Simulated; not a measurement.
# Pt2Br (element-swapped structure): how the settings move a single-point run

How sensitive is a single-point run of Pt2Br (element-swapped structure) to its settings? A reference run comes first, then four runs with altered input.

Computed with an electronic-structure code (reference: DFT r2SCAN, plane waves, PAW, scalar-relativistic, no spin polarisation, unless a step's input says otherwise).

## Step 1: Starting point

It takes space group P1 (No. 1, triclinic). The conventional cell has a = 5.133 Å, b = 5.250 Å, c = 5.333 Å, α = 62.56°, β = 63.53°, γ = 63.33°. Around Br (site symmetry 1) lie 12 Pt at 2.88 to 3.39 Å. Around Br (site symmetry 1) lie 12 Pt at 2.85 to 3.41 Å. Pt (site symmetry 1) has 6 Pt at 2.47 to 2.99 Å and 6 Br at 2.88 to 3.37 Å as nearest neighbours. Pt (site symmetry 1) is surrounded by 6 Pt at 2.57 to 2.99 Å and 6 Br at 2.92 to 3.31 Å. Around Pt (site symmetry 1) lie 6 Pt at 2.47 to 2.99 Å and 5 Br at 2.85 to 3.23 Å. Pt (site symmetry 1) has 6 Pt at 2.55 to 2.76 Å and 6 Br at 2.91 to 3.39 Å as nearest neighbours.

As a file:

```xyz
6
Lattice="-0.0502 3.8930 3.8783 3.7639 0.1721 3.6560 3.9006 3.8075 0.0354" Properties=species:S:1:pos:R:3 pbc="T T T"
Br    3.7544    7.5098    3.8576
Br    1.8257    2.0129    2.0250
Pt    4.8149    4.9919    4.7767
Pt    4.7347    3.0619    3.0315
Pt    2.6925    2.8965    4.5909
Pt    2.8948    4.8876    2.9189
```

## Step 2: Reference

input.yaml reads:

```yaml
crystal:
  lattice:
    - [-0.05016837, 3.89303211, 3.8782808]
    - [3.7639062, 0.1720821, 3.65603134]
    - [3.9006005, 3.80747695, 0.0353878]
  atoms:
    - { symbol: Br, position: [0.980452, 0.005681, 0.969639] }
    - { symbol: Br, position: [0.282458, 0.252049, 0.228467] }
    - { symbol: Pt, position: [0.632872, 0.62904, 0.635549] }
    - { symbol: Pt, position: [0.172876, 0.639994, 0.598489] }
    - { symbol: Pt, position: [0.608866, 0.608742, 0.11069] }
    - { symbol: Pt, position: [0.631635, 0.122226, 0.632332] }
kpoints:
  mp_grid: { grid: [4, 4, 4], shift: [0.5, 0.5, 0.5] }
magnetization:
  spin_polarized: false
scf:
  occupations: { method: fermi_dirac }
hamiltonian:
  pseudopotentials: { kind: paw }
  xc: r2scan
basis:
  ecutwfc: 500
output:
  forces: true
  stress: true
  eigenvalues: true
  write_density: true
  write_potential: true
  elf: true
  volumetric_format: npy
```

Command:

```
$ dft run input.yaml --threads 1 --pin off --max-ram 2560MiB --backend cpu --events-out ev --progress --plain --runs-dir out
```

The log of the run (excerpt; [...] marks lines left out):

```text
Warning: RAYON_NUM_THREADS=1 ignored (pool sized by the plan → 1); use --threads N
[...]
Pseudopotentials: kind: paw
Pseudopotential: Br, paw, valence charge 7, recommended cutoff 500 eV (meta_gga), Br.paw
Pseudopotential: Pt, paw, valence charge 18, recommended cutoff 500 eV (meta_gga), Pt.paw
Functional definition: r2SCAN
[...]
Crystal: 6 atoms, lattice volume = 108.673 Å³
Basis set: ecut = 500 eV, 2759 PW (Γ), exchange–correlation on 180×160×160 points (64 copies of the dense FFT grid, shifted against one another)
Bands: 52, of which v1, the nominal top of the filled ones, is band 43 counted from 1 (42 counted from 0)
Symmetry: 1 space group operations
Space group: P1 (ITA 1), of the structure as read, at distance tolerance 4.8e-5 Å
k-points: 32 of 64 (time reversal used)
[...]
SCF iter   1: F=—  HF=-55727.945417 eV  |F-HF|=—  |Δ(HF+E_count)|=         —  Δρ=1.59e-2  dr2=2.08e-1  dr2_τ=8.20e-2  ethr=1.77e-3  ⟨swp⟩=6.1  Hψ=6233  notcnv=0  defer=4
[...]
SCF iter  10: F=-55727.966973 eV  HF=-55727.966973 eV  |F-HF|=2.46e-9  |Δ(HF+E_count)|=   5.51e-8  Δρ=5.76e-6  dr2=4.43e-8  dr2_τ=6.39e-9  ethr=1.16e-10  ⟨swp⟩=13.4  Hψ=12756  notcnv=0
[...]
SCF converged after 10 iterations
Free energy (F): -55727.966973 eV
[...]
E sigma→0 (E₀):  -55727.854436 eV
Entropy (-TS):   -0.225075 eV (-37.512 meV/atom)
Fermi energy:    15.401605 eV
[...]
--- Forces (eV/Å), atoms counted from 1 ---
  atom   1  Br     0.01380484    -0.30171030     0.07672925
  atom   2  Br    -0.03652001     0.03265680    -0.67581674
  atom   3  Pt    -1.70313459    -0.54284473     0.89893840
  atom   4  Pt     1.31617230    -0.98945759    -0.59567572
  atom   5  Pt     0.35681314     1.29687764    -0.42485696
  atom   6  Pt     0.05286867     0.50445958     0.72065563
[...]
--- Stress (GPa, compression-positive) ---
       13.235334       1.618633      -1.685676
        1.618635       9.154266      -1.108014
       -1.685675      -1.108015       8.160025
  P = ⅓ Tr σ = 10.1832 GPa (101.832 kbar)
--- Band table (eV; the first three rows and the last of 32) ---
[...]
```

Wall time 56 s (1 thread of Arm Neoverse V1, shared host); peak memory 0.68 GiB.

## Step 3: Changed: hubbard.sites [{species: Pt, l: d, u_eff: 2.0}], hubbard.double_counting fll

input.yaml, as its differences from that of step 2:

```diff
@@ -21,2 +21,3 @@
   xc: r2scan
+  hubbard: { sites: [{ species: Pt, l: d, u_eff: 2.0 }], double_counting: fll }
 basis:
@@ -27,5 +28 @@
   eigenvalues: true
-  write_density: true
-  write_potential: true
-  elf: true
-  volumetric_format: npy
```

Command:

```
$ dft run input.yaml --threads 1 --pin off --max-ram 2560MiB --backend cpu --events-out ev --progress --plain --runs-dir out
```

The log of the run:

```text
Warning: RAYON_NUM_THREADS=1 ignored (pool sized by the plan → 1); use --threads N
Br: projections on atomic orbitals take those of the free atom [Ar 3d10] 4s2 4p5, of charge +0.00 (hamiltonian.pseudopotentials.projection_atoms); the dataset's partial waves leave at most 2.8e-6 of an orbital's norm unspanned inside its sphere
Pt: projections on atomic orbitals take those of the free atom [Kr 4d10 4f14] 5s2 5p6 5d9 6s1, of charge +0.00 (hamiltonian.pseudopotentials.projection_atoms); the dataset's partial waves leave at most 9.1e-5 of an orbital's norm unspanned inside its sphere
Engine: dft, aarch64-unknown-linux-gnu
[... 4 set-up lines as earlier in the session ...]
  parameter k0 = 0.174
  parameter k1 = 0.065
  parameter a1 = 4.9479
  exchange = r2scan_x(k0 = k0, k1 = k1, a1 = a1)
  correlation = r2scan_c
Crystal: 6 atoms, lattice volume = 108.673 Å³
Basis set: ecut = 500 eV, 2759 PW (Γ), exchange–correlation on 180×160×160 points (64 copies of the dense FFT grid, shifted against one another)
Bands: 52, of which v1, the nominal top of the filled ones, is band 43 counted from 1 (42 counted from 0)
[... 2 set-up lines as earlier in the session ...]
k-points: 32 of 64 (time reversal used)
Non-local potential: Br, projectors of the file, l = 0: 2, l = 1: 2, l = 2: 2
Non-local potential: Pt, projectors of the file, l = 0: 3, l = 1: 2, l = 2: 2, l = 3: 1
PAW form: soft (Blöchl's): semilocal exchange-correlation on the pseudo side does not see the compensation charge
PAW frozen core: Br, regenerated for the run's functional (the file was generated under x = pbe(κ = 0.804, μ = 0.2195149727645171), c = pbe(β = 0.06672455060314922))
PAW frozen core: Pt, regenerated for the run's functional (the file was generated under x = pbe(κ = 0.804, μ = 0.2195149727645171), c = pbe(β = 0.06672455060314922))
PAW one-centre angular grid: Br, 302 points (default); XC on 160 Gauss nodes
PAW one-centre angular grid: Pt, 590 points (default); XC on 160 Gauss nodes
Initial density: superposition of atomic densities (chi_scale 0.1, normalization cell, long waves of neutral atoms under a Hubbard term (reshape's long-wave potential 0.01 eV rms, cloud 2.56 Å wide))
Initial wavefunctions: pseudopotential atomic-orbital guess
Functional: x = r2scan, c = r2scan; τ floored in thin density (d = 2e-4 eV/Å³)
SCF iter   1: F=—  HF=-55726.935611 eV  |F-HF|=—  |Δ(HF+E_count)|=         —  Δρ=7.58e-2  dr2=1.98e1  dr2_τ=6.45e-1  ethr=3.10e-3  ⟨swp⟩=6.2  Hψ=6123  notcnv=0  defer=2
preconditioner: auto → Kerker (q_TF=auto, 2.624 Å⁻¹)  [metal: Δε(μ)=0.024 eV  Ē_g=9.001 eV  σ=0.100 eV  W_gap=0.06  n_scr=26 (ndim 8)  ℏωp=26.2 eV  f_vac=0.000  D(μ)=5.04/eV (n_scr^D=56)]
SCF iter   2: F=—  HF=-55724.340650 eV  |F-HF|=—  |Δ(HF+E_count)|=    2.59e0  Δρ=3.25e-2  dr2=9.84e-1  dr2_τ=4.38e-1  ethr=3.10e-3  ⟨swp⟩=3.0  Hψ=3035  notcnv=0  defer=45
SCF iter   3: F=—  HF=-55724.494725 eV  |F-HF|=—  |Δ(HF+E_count)|=   1.54e-1  Δρ=2.00e-2  dr2=3.26e-1  dr2_τ=1.75e-2  ethr=1.14e-3  ⟨swp⟩=2.0  Hψ=1859  notcnv=0  defer=45
SCF iter   4: F=—  HF=-55724.531551 eV  |F-HF|=—  |Δ(HF+E_count)|=   3.68e-2  Δρ=4.40e-3  dr2=3.02e-2  dr2_τ=5.62e-3  ethr=3.79e-4  ⟨swp⟩=2.0  Hψ=2949  notcnv=0  defer=45
SCF iter   5: F=—  HF=-55724.533739 eV  |F-HF|=—  |Δ(HF+E_count)|=   2.19e-3  Δρ=2.17e-3  dr2=6.91e-3  dr2_τ=1.01e-3  ethr=3.51e-5  ⟨swp⟩=2.2  Hψ=2394  notcnv=0  defer=44
SCF iter   6: F=—  HF=-55724.534714 eV  |F-HF|=—  |Δ(HF+E_count)|=   9.75e-4  Δρ=6.56e-4  dr2=5.37e-4  dr2_τ=6.66e-5  ethr=8.03e-6  ⟨swp⟩=2.2  Hψ=2429  notcnv=0  defer=44
SCF iter   7: F=—  HF=-55724.534858 eV  |F-HF|=—  |Δ(HF+E_count)|=   1.44e-4  Δρ=3.17e-4  dr2=1.33e-4  dr2_τ=2.56e-5  ethr=6.25e-7  ⟨swp⟩=2.0  Hψ=2814  notcnv=0  defer=44
SCF iter   8: F=—  HF=-55724.534847 eV  |F-HF|=—  |Δ(HF+E_count)|=   1.17e-5  Δρ=1.32e-4  dr2=2.24e-5  dr2_τ=3.63e-6  ethr=1.54e-7  ⟨swp⟩=2.1  Hψ=2387  notcnv=0  defer=44
SCF iter   9: F=—  HF=-55724.535061 eV  |F-HF|=—  |Δ(HF+E_count)|=   2.15e-4  Δρ=3.24e-5  dr2=1.68e-6  dr2_τ=1.70e-7  ethr=2.60e-8  ⟨swp⟩=2.3  Hψ=2606  notcnv=0  defer=44
SCF iter  10: F=—  HF=-55724.535062 eV  |F-HF|=—  |Δ(HF+E_count)|=   3.34e-7  Δρ=9.74e-6  dr2=1.61e-7  dr2_τ=8.58e-9  ethr=1.95e-9  ⟨swp⟩=2.3  Hψ=2556  notcnv=0  defer=44
SCF iter  11: F=-55724.535062 eV  HF=-55724.535062 eV  |F-HF|=1.38e-8  |Δ(HF+E_count)|=   4.50e-8  Δρ=3.54e-6  dr2=2.68e-8  dr2_τ=2.51e-9  ethr=1.16e-10  ⟨swp⟩=11.5  Hψ=6664  notcnv=0
SCF 1 converged in 11 iterations: F = -55724.535062 eV  dr2 = 2.68e-8
SCF converged after 11 iterations
Free energy (F): -55724.535062 eV
Harris-Foulkes:  -55724.535062 eV  (|F-HF|=1.38e-8)
Internal energy: -55724.358767 eV  (E = F + TS)
E sigma→0 (E₀):  -55724.446914 eV
Entropy (-TS):   -0.176295 eV (-29.383 meV/atom)
Fermi energy:    15.088305 eV
--- Per-component energies (eV) ---
  E_band       = -999.514427
  E_kinetic    = 2833.729946
  E_local      = -9363.946896  (includes V_loc(G=0)·N_el)
  E_nonlocal   = 958.073979
  E_hartree    = 3649.939947
  E_xc         = -1499.145653
  E_vxc        = -1574.454629  (∫ρ·V_xc dr)
  E_hubbard    = 3.259861  (on-site DFT+U / exact-exchange correction)
  E_vhub       = -29.676575  (the Hubbard potential's part of the band-sum identity)
  E_paw        = -42466.049580  (= ΣΔE_a)
  E_vpaw       = -1220.034941  (= ΣTr[D̂ρ^β])
  E_aug_tail   = 0.000604  (compensation charges beyond the density's cutoff)
  E_vtau       = 96.915250  (kinetic-family band-sum trace: ∫τ·v_τ [+ j·A + Jᵃ·Aᵃ] dr)
  E_ewald      = -9838.978609
  E_core_change = -1.242365  (= ΣΔE_core)
  E_smearing   = -0.176295  (= −TS)
  E_closure    = -0.000000  (closes the sum)
  Σ components = -55724.535062   (vs F -55724.535062, Δ=0.00e0)
--- Forces (eV/Å), atoms counted from 1 ---
  atom   1  Br    -0.00863271    -0.22083475     0.10392543
  atom   2  Br    -0.04108176     0.00300640    -0.67142647
  atom   3  Pt    -1.81221989    -0.63776494     0.89216719
  atom   4  Pt     1.38078706    -1.04924992    -0.84606026
  atom   5  Pt     0.44991725     1.47595691    -0.23991673
  atom   6  Pt     0.03122075     0.42884573     0.76127247
  max |Σ_I F_I| component: 4.06e-5 eV/Å
--- Stress (GPa, compression-positive) ---
       13.296044       1.250060      -2.238220
        1.250059       9.788908      -1.489271
       -2.238220      -1.489271       8.381911
  P = ⅓ Tr σ = 10.4890 GPa (104.890 kbar)
--- Band table (eV; the first three rows and the last of 32) ---
  k-point 0: bands = ["-84.2514", "-84.1715", "-84.1346", "-84.1195", "-38.5975", "-38.1483", "-38.0888", "-38.0482", "-37.8407", "-37.8266", "-37.7135", "-37.6968", "-37.6523", "-37.6241", "-37.5647", "-37.5534", "-1.6437", "-0.1895", "6.7241", "8.5007", "8.6425", "8.7930", "9.2060", "9.4056", "9.5419", "10.3183", "10.4994", "10.6543", "11.6208", "12.0940", "12.5079", "13.0634", "13.1948", "13.3216", "13.4708", "13.5554", "13.6487", "13.8953", "13.9333", "13.9894", "14.2077", "14.5091", "15.4906", "15.8965", "16.2300", "16.9874", "19.4794", "19.9243", "20.6890", "21.2896", "22.1192", "22.4619"]
  k-point 1: bands = ["-84.2469", "-84.1738", "-84.1340", "-84.1188", "-38.5123", "-38.2301", "-38.0493", "-38.0047", "-37.8676", "-37.8194", "-37.7412", "-37.7094", "-37.6581", "-37.6374", "-37.5781", "-37.5608", "-1.4416", "-0.4104", "7.2117", "8.7714", "8.8306", "9.0731", "9.4143", "9.6587", "9.8437", "10.3338", "10.6019", "10.7269", "11.2862", "11.5193", "11.8909", "12.5658", "12.7528", "12.9345", "13.1366", "13.3897", "13.6470", "13.9646", "14.0231", "14.1977", "14.4841", "14.7440", "15.0530", "15.3334", "15.9257", "16.1087", "19.0498", "19.9723", "21.1679", "21.4824", "22.6342", "23.1944"]
  k-point 2: bands = ["-84.2439", "-84.1750", "-84.1345", "-84.1181", "-38.4305", "-38.2870", "-38.0136", "-37.9846", "-37.8848", "-37.8104", "-37.7952", "-37.7103", "-37.6637", "-37.6483", "-37.5860", "-37.5632", "-1.2286", "-0.6395", "7.4649", "8.7460", "9.1454", "9.2487", "9.6647", "9.7857", "10.1839", "10.2683", "10.6507", "10.9377", "11.1553", "11.5688", "11.7712", "12.2605", "12.5098", "12.7502", "12.9165", "13.3010", "13.4235", "13.6150", "13.9066", "14.0277", "14.1716", "14.4096", "14.8496", "15.2818", "15.8630", "16.0404", "18.8653", "20.3124", "21.4302", "22.0152", "22.3629", "24.2518"]
  k-point 31: bands = ["-84.2503", "-84.1701", "-84.1284", "-84.1234", "-38.5546", "-38.1361", "-38.0872", "-38.0209", "-37.8255", "-37.7985", "-37.7549", "-37.7157", "-37.6670", "-37.6327", "-37.5924", "-37.5863", "-1.1412", "-0.7692", "7.2922", "8.6764", "9.1148", "9.3409", "9.6400", "9.9323", "10.0485", "10.2067", "10.3157", "10.9163", "11.4694", "11.7282", "11.8223", "12.1677", "12.4434", "12.6597", "13.1747", "13.3454", "13.5950", "13.7928", "13.9073", "14.0981", "14.1741", "14.3563", "15.0006", "15.3919", "15.6395", "16.0820", "18.5253", "20.8876", "21.2961", "21.8262", "22.1005", "23.9113"]
Occupation matrices written to <dir>
```

Run time: 51 s. Hardware: 1 thread of Arm Neoverse V1, shared host; peak memory 0.8 GiB.

Changing the Hubbard U moves the energy by +572.0 meV/atom, and the pressure goes from 10.2 to 10.5 GPa and the largest force goes from 2.00 to 2.12 eV/Å. The U term adds an energy of its own, so the shift says nothing about which run is better.

## Step 4: Variant: xc revpbe

input.yaml, as its differences from that of step 2:

```diff
@@ -20,3 +20,3 @@
   pseudopotentials: { kind: paw }
-  xc: r2scan
+  xc: revpbe
 basis:
@@ -27,5 +27 @@
   eigenvalues: true
-  write_density: true
-  write_potential: true
-  elf: true
-  volumetric_format: npy
```

Command:

```
$ dft run input.yaml --threads 1 --pin off --max-ram 2560MiB --backend cpu --events-out ev --progress --plain --runs-dir out
```

The log of the run:

```text
Warning: RAYON_NUM_THREADS=1 ignored (pool sized by the plan → 1); use --threads N
[... 2 set-up lines as earlier in the session ...]
Pseudopotential: Br, paw, valence charge 7, recommended cutoff 420 eV (normal), Br.paw
Pseudopotential: Pt, paw, valence charge 18, recommended cutoff 420 eV (normal), Pt.paw
Functional definition: revPBE
  parameter kappa = 1.245
  parameter beta = 0.06672455060314922
  exchange = pbe_x(kappa = kappa, mu = beta*pi^2/3)
  correlation = pbe_c(beta = beta)
Crystal: 6 atoms, lattice volume = 108.673 Å³
Basis set: ecut = 500 eV, 2759 PW (Γ), exchange–correlation on 90×80×80 points (8 copies of the dense FFT grid, shifted against one another)
Bands: 52, of which v1, the nominal top of the filled ones, is band 43 counted from 1 (42 counted from 0)
[... 2 set-up lines as earlier in the session ...]
k-points: 32 of 64 (time reversal used)
[... 3 set-up lines as earlier in the session ...]
PAW frozen core: Br, regenerated for the run's functional, and the local potential with it (the file was generated under x = pbe(κ = 0.804, μ = 0.2195149727645171), c = pbe(β = 0.06672455060314922))
PAW frozen core: Pt, regenerated for the run's functional, and the local potential with it (the file was generated under x = pbe(κ = 0.804, μ = 0.2195149727645171), c = pbe(β = 0.06672455060314922))
PAW one-centre angular grid: Br, 110 points (default); XC on 64 Gauss nodes
PAW one-centre angular grid: Pt, 590 points (default); XC on 64 Gauss nodes
Initial density: superposition of atomic densities (neutral atoms: chi_scale 0, normalization atom), corrected by the library's trained network
[... 1 set-up line as earlier in the session ...]
Functional: x = revpbe(κ = 1.245, μ = 0.2195149727645171), c = pbe(β = 0.06672455060314922)
SCF iter   1: F=—  HF=-55701.500318 eV  |F-HF|=—  |Δ(HF+E_count)|=         —  Δρ=1.05e-2  dr2=1.28e-1  ethr=1.77e-3  ⟨swp⟩=6.2  Hψ=6249  notcnv=0  defer=3
preconditioner: auto → Kerker (q_TF=auto, 2.624 Å⁻¹)  [metal: Δε(μ)=0.013 eV  Ē_g=8.024 eV  σ=0.100 eV  W_gap=0.03  n_scr=26 (ndim 8)  ℏωp=26.2 eV  f_vac=0.000  D(μ)=7.55/eV (n_scr^D=70)]
SCF iter   2: F=—  HF=-55701.487460 eV  |F-HF|=—  |Δ(HF+E_count)|=   1.29e-2  Δρ=5.53e-3  dr2=4.67e-2  ethr=1.49e-4  ⟨swp⟩=1.9  Hψ=2194  notcnv=0  defer=4
SCF iter   3: F=—  HF=-55701.480643 eV  |F-HF|=—  |Δ(HF+E_count)|=   6.82e-3  Δρ=8.88e-4  dr2=1.36e-3  ethr=5.43e-5  ⟨swp⟩=2.0  Hψ=2069  notcnv=0  defer=4
SCF iter   4: F=—  HF=-55701.480541 eV  |F-HF|=—  |Δ(HF+E_count)|=   1.02e-4  Δρ=2.19e-4  dr2=8.73e-5  ethr=1.58e-6  ⟨swp⟩=2.1  Hψ=2312  notcnv=0  defer=4
SCF iter   5: F=—  HF=-55701.480752 eV  |F-HF|=—  |Δ(HF+E_count)|=   2.11e-4  Δρ=6.43e-5  dr2=4.73e-6  ethr=1.01e-7  ⟨swp⟩=2.3  Hψ=2538  notcnv=0  defer=4
SCF iter   6: F=—  HF=-55701.480753 eV  |F-HF|=—  |Δ(HF+E_count)|=   7.10e-7  Δρ=1.89e-5  dr2=4.71e-7  ethr=5.50e-9  ⟨swp⟩=2.3  Hψ=2662  notcnv=0  defer=4
SCF iter   7: F=-55701.480753 eV  HF=-55701.480753 eV  |F-HF|=4.10e-9  |Δ(HF+E_count)|=   1.20e-7  Δρ=5.40e-6  dr2=4.93e-8  ethr=1.16e-10  ⟨swp⟩=10.6  Hψ=7650  notcnv=0
SCF 1 converged in 7 iterations: F = -55701.480753 eV  dr2 = 4.93e-8
SCF converged after 7 iterations
Free energy (F): -55701.480753 eV
Harris-Foulkes:  -55701.480753 eV  (|F-HF|=4.10e-9)
Internal energy: -55701.225663 eV  (E = F + TS)
E sigma→0 (E₀):  -55701.353208 eV
Entropy (-TS):   -0.255090 eV (-42.515 meV/atom)
Fermi energy:    15.713466 eV
--- Per-component energies (eV) ---
  E_band       = -904.267015
  E_kinetic    = 2825.501254
  E_local      = -9313.470976  (includes V_loc(G=0)·N_el)
  E_nonlocal   = 943.175408
  E_hartree    = 3617.741096
  E_xc         = -1574.880259
  E_vxc        = -1414.661874  (∫ρ·V_xc dr)
  E_paw        = -42360.120839  (= ΣΔE_a)
  E_vpaw       = -1180.292069  (= ΣTr[D̂ρ^β])
  E_aug_tail   = 0.000605  (compensation charges beyond the density's cutoff)
  E_ewald      = -9838.978609
  E_core_change = -0.193343  (= ΣΔE_core)
  E_smearing   = -0.255090  (= −TS)
  E_closure    = 0.000000  (closes the sum)
  Σ components = -55701.480753   (vs F -55701.480753, Δ=0.00e0)
--- Forces (eV/Å), atoms counted from 1 ---
  atom   1  Br     0.01284247    -0.23261432     0.04455698
  atom   2  Br    -0.01225318     0.00856393    -0.60922777
  atom   3  Pt    -1.86307810    -0.62235426     0.93290494
  atom   4  Pt     1.45690079    -1.11932351    -0.78958448
  atom   5  Pt     0.36419978     1.42975869    -0.33137869
  atom   6  Pt     0.04136223     0.53596713     0.75276567
  max |Σ_I F_I| component: 3.66e-5 eV/Å
--- Stress (GPa, compression-positive) ---
       17.656579       1.683473      -1.263488
        1.683472      14.057461      -1.446865
       -1.263488      -1.446866      12.900380
  P = ⅓ Tr σ = 14.8715 GPa (148.715 kbar)
--- Band table (eV; the first three rows and the last of 32) ---
  k-point 0: bands = ["-82.2953", "-82.2186", "-82.1971", "-82.1380", "-37.1888", "-36.7665", "-36.7037", "-36.6745", "-36.4615", "-36.4498", "-36.3555", "-36.3315", "-36.2926", "-36.2369", "-36.2003", "-36.1613", "-0.5698", "0.8558", "7.5950", "9.4357", "9.5928", "9.7903", "10.0338", "10.1772", "10.3373", "11.0914", "11.3356", "11.4338", "12.2214", "12.6810", "13.0475", "14.0033", "14.1683", "14.3393", "14.4466", "14.5502", "14.5752", "14.8197", "14.8851", "14.9801", "15.0679", "15.2461", "16.1110", "16.5057", "16.6716", "17.1354", "19.3951", "19.8205", "20.6085", "21.1552", "21.9629", "22.2815"]
  k-point 1: bands = ["-82.2932", "-82.2213", "-82.1960", "-82.1385", "-37.1080", "-36.8502", "-36.6619", "-36.6338", "-36.4861", "-36.4429", "-36.3698", "-36.3493", "-36.2963", "-36.2474", "-36.2105", "-36.1730", "-0.3705", "0.6552", "7.9515", "9.5570", "9.6915", "10.0066", "10.2539", "10.5113", "10.6516", "11.1234", "11.4328", "11.5365", "12.0833", "12.3658", "12.7700", "13.4605", "13.6293", "13.7703", "14.0770", "14.3209", "14.5897", "14.8782", "14.9041", "15.0637", "15.3161", "15.4833", "15.6510", "15.9590", "16.3270", "16.5777", "18.9985", "19.9468", "21.0259", "21.3351", "22.4464", "22.9904"]
  k-point 2: bands = ["-82.2919", "-82.2220", "-82.1961", "-82.1391", "-37.0332", "-36.9022", "-36.6331", "-36.6166", "-36.4990", "-36.4294", "-36.4143", "-36.3514", "-36.3024", "-36.2568", "-36.2152", "-36.1801", "-0.1614", "0.4397", "8.0649", "9.6915", "9.8735", "10.0408", "10.5228", "10.6211", "11.0595", "11.1591", "11.5445", "11.8382", "12.0422", "12.3743", "12.5630", "13.0632", "13.2392", "13.6706", "13.8152", "14.2174", "14.3433", "14.4516", "14.6725", "14.9461", "15.0956", "15.1865", "15.6170", "15.8464", "16.3455", "16.6032", "18.8418", "20.2813", "21.2724", "21.8251", "22.1857", "24.0134"]
  k-point 31: bands = ["-82.2947", "-82.2174", "-82.1979", "-82.1390", "-37.1461", "-36.7547", "-36.7015", "-36.6585", "-36.4458", "-36.4276", "-36.3787", "-36.3571", "-36.3059", "-36.2476", "-36.2219", "-36.1844", "-0.0763", "0.3060", "7.9680", "9.5578", "9.8841", "10.1572", "10.4747", "10.7974", "10.9146", "11.0703", "11.1976", "11.8345", "12.3071", "12.5219", "12.6166", "13.0415", "13.2210", "13.4317", "14.1354", "14.2582", "14.4986", "14.6696", "14.8536", "14.9256", "14.9946", "15.1785", "15.7399", "15.9693", "16.0659", "16.6428", "18.5132", "20.8259", "21.1441", "21.6487", "21.9368", "23.6804"]
```

It took 18 s on 1 thread of Arm Neoverse V1, shared host; peak memory 0.44 GiB.

Total energies don't compare across a change of functional; the pressure goes from 10.2 to 14.9 GPa and the largest force goes from 2.00 to 2.17 eV/Å. At this fixed cell a higher pressure means that this functional prefers a larger volume than the reference.

(Part 1 of 2 ends here.)
